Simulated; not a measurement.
# SiCNCl2 (SMILES N#C[Si](Cl)Cl): UB3LYP/def2-SVP

What is the electronic atomisation energy of SiCNCl2 at UB3LYP/def2-SVP? 

The calculation is run with an electronic-structure code.

53 further runs of the same task are left out: 53 set aside as unsound or not needed.

### Step 1. The structure to begin with

SiCNCl2: 5 atoms, total charge 0, spin state doublet. SMILES: `N#C[Si](Cl)Cl`. The shape is that of a PBE0-D4/def2-TZVP optimisation.

Bond lengths: N1–C2 1.153 Å, C2–Si3 1.837 Å, Si3–Cl4 2.030 Å, Si3–Cl5 2.030 Å. Angles: N1–C2–Si3 173.8°, C2–Si3–Cl4 108.0°, C2–Si3–Cl5 108.0°, Cl4–Si3–Cl5 112.0°.

### Step 2. A single-point energy at UB3LYP/def2-SVP

Contents of in.yaml:

```yaml
basis:
  gaussian:
    orbitals: def2-SVP
crystal:
  periodic: [false, false, false]
  atoms:
    - symbol: "N"
      position_ang: [1.201600, -1.321300, 1.493500]
    - symbol: C
      position_ang: [0.679800, -0.711000, 0.665600]
    - symbol: Si
      position_ang: [-0.019800, 0.182100, -0.779800]
    - symbol: Cl
      position_ang: [-1.952900, -0.397300, -0.997900]
    - symbol: Cl
      position_ang: [0.141100, 2.173800, -0.422800]
output:
  orbitals: {seedname: orbitals}
hamiltonian:
  xc: {name: B3LYP}
accuracy: high
magnetization:
  spin_polarized: true
  initial_magnetization: 1
```

Started as:

```
$ dft run in.yaml --threads 1 --pin off --max-ram 3480MiB --events-out events.jsonl --progress --plain --runs-dir runs
```

Output:

```text
Warning: RAYON_NUM_THREADS=1 ignored (pool sized by the plan → 1); use --threads N
Functional definition: B3LYP
  name "B3LYP"
  parameter a0 = 0.2
  parameter ax = 0.72
  parameter ac = 0.81
  exchange = (1 - a0 - ax)*slater_x + ax*b88_x + a0*exact_x
  correlation = (1 - ac)*vwn_rpa_c + ac*lyp_c
1609 factors; integrals over basis functions are off by at most 3.3e-9 eV
mean field evaluation 1: about -35433.5251 eV, gradient 3.2e1 eV
mean field evaluation 2: about -35387.3715 eV, gradient 8.6e1 eV
mean field evaluation 4: about -35438.9996 eV, gradient 8.2e0 eV
mean field evaluation 8: about -35439.4784 eV, gradient 6.1e-1 eV
mean field evaluation 16: about -35439.4809 eV, gradient 4.8e-4 eV
mean field -35439.48091334 eV, -1302.3769018222 hartree, gradient 1.8e-8 eV, S^2 0.751966; 0 other end points of the search recorded, 0 dependent functions left out
reference -35439.48094556 eV, -1302.3769030064 hartree; 31, 30 occupied and 51, 52 virtual orbitals, 1609 factors
Total energy: -35439.48094556 eV, -1302.3769030064 hartree
```

Wall time 5.4 s (1 thread of AMD EPYC 9R45 (Zen 5), shared host); peak memory 0.41 GiB.

### Step 3. The C atom

Contents of job.yaml:

```yaml
crystal:
  periodic: [false, false, false]
  atoms:
    - {symbol: C, position_ang: [0.000000, 0.000000, 0.000000]}
basis:
  gaussian:
    orbitals: def2-SVP
magnetization:
  spin_polarized: true
  initial_magnetization: 2
hamiltonian:
  xc: {name: B3LYP}
accuracy: high
```

Started as:

```
$ dft run job.yaml --threads 1 --pin off --max-ram 3480MiB --events-out events.jsonl --progress --plain --runs-dir runs
```

Output, cut to the lines that bear on the results:

```text
Warning: RAYON_NUM_THREADS=1 ignored (pool sized by the plan → 1); use --threads N
[... 7 set-up lines as earlier in the session ...]
95 factors; integrals over basis functions are off by at most 2.0e-9 eV
mean field evaluation 1: about -1028.8860 eV, gradient 3.7e0 eV
mean field evaluation 2: about -1028.9613 eV, gradient 1.2e0 eV
mean field evaluation 4: about -1028.9725 eV, gradient 2.6e-1 eV
mean field evaluation 8: about -1028.9730 eV, gradient 1.2e-5 eV
mean field -1028.97299109 eV, -37.8140599597 hartree, gradient 2.5e-8 eV, S^2 2.002648; 0 other end points of the search recorded, 0 dependent functions left out
reference -1028.97301121 eV, -37.8140606989 hartree; 4, 2 occupied and 10, 12 virtual orbitals, 95 factors
Total energy: -1028.97301121 eV, -37.8140606989 hartree
```

Run time: 0.16 s. Hardware: 1 thread of AMD EPYC 9R45 (Zen 5), shared host.

### Step 4. The Cl atom at the same level

Contents of molecule.yaml:

```yaml
crystal:
  periodic: [false, false, false]
  atoms:
    - {symbol: Cl, position_ang: [0.000000, 0.000000, 0.000000]}
basis:
  gaussian: {orbitals: def2-SVP}
magnetization: {spin_polarized: true, initial_magnetization: 1}
hamiltonian: {xc: {name: B3LYP}}
accuracy: high
```

Run the same way, it converges to -460.00600 Eh (log not shown).

### Step 5. The N atom

Contents of in.yaml:

```yaml
crystal:
  periodic: [false, false, false]
  atoms:
    - {symbol: N, position_ang: [0.000000, 0.000000, 0.000000]}
basis:
  gaussian:
    orbitals: def2-SVP
accuracy: high
hamiltonian:
  xc: {name: B3LYP}
magnetization:
  spin_polarized: true
  initial_magnetization: 3
```

Run the same way, it converges to -54.53778 Eh (log not shown).

### Step 6. The Si atom, same level

Contents of run.yaml:

```yaml
crystal:
  periodic: [false, false, false]
  atoms:
    - symbol: Si
      position_ang: [0.000000, 0.000000, 0.000000]
basis:
  gaussian: {orbitals: def2-SVP}
magnetization: {spin_polarized: true, initial_magnetization: 2}
hamiltonian: {xc: {name: B3LYP}}
accuracy: high
```

Started as:

```
$ dft run run.yaml --threads 1 --pin off --max-ram 3480MiB --events-out events.jsonl --progress --plain --runs-dir runs
```

Output, cut to the lines that bear on the results:

```text
Warning: RAYON_NUM_THREADS=1 ignored (pool sized by the plan → 1); use --threads N
[... 7 set-up lines as earlier in the session ...]
134 factors; integrals over basis functions are off by at most 2.5e-9 eV
mean field evaluation 1: about -7872.0331 eV, gradient 2.0e0 eV
mean field evaluation 2: about -7872.0783 eV, gradient 5.5e-1 eV
mean field evaluation 4: about -7872.0820 eV, gradient 1.5e-1 eV
mean field evaluation 8: about -7872.0822 eV, gradient 2.9e-4 eV
mean field evaluation 16: about -7871.9859 eV, gradient 2.8e0 eV
mean field evaluation 32: about -7872.0822 eV, gradient 1.0e-4 eV
mean field -7872.08215133 eV, -289.2936831724 hartree, gradient 4.2e-8 eV, S^2 2.002729; 1 other end points of the search recorded, 0 dependent functions left out
reference -7872.08217320 eV, -289.2936839760 hartree; 8, 6 occupied and 10, 12 virtual orbitals, 134 factors
Total energy: -7872.08217320 eV, -289.2936839760 hartree
```

Wall time 0.46 s (1 thread of AMD EPYC 9R45 (Zen 5), shared host).

### Step 7. What came out

At UB3LYP/def2-SVP:

```
                                    quantity           value
                      molecule: total energy  -1302.37690 Eh
molecule: HOMO energy (highest over α and β)        -7.03 eV
 molecule: LUMO energy (lowest over α and β)        -4.10 eV
                              molecule: ⟨S²⟩           0.752
                        C atom: total energy    -37.81406 Eh
                                C atom: ⟨S²⟩           2.003
                       Cl atom: total energy   -460.00600 Eh
                               Cl atom: ⟨S²⟩           0.752
                        N atom: total energy    -54.53778 Eh
                                N atom: ⟨S²⟩           3.753
                       Si atom: total energy   -289.29368 Eh
                               Si atom: ⟨S²⟩           2.003
               electronic atomisation energy       19.575 eV
```

What this shows: Taking the molecule apart into free atoms costs 19.57 eV (451 kcal/mol), before zero-point energy and without spin-orbit coupling.
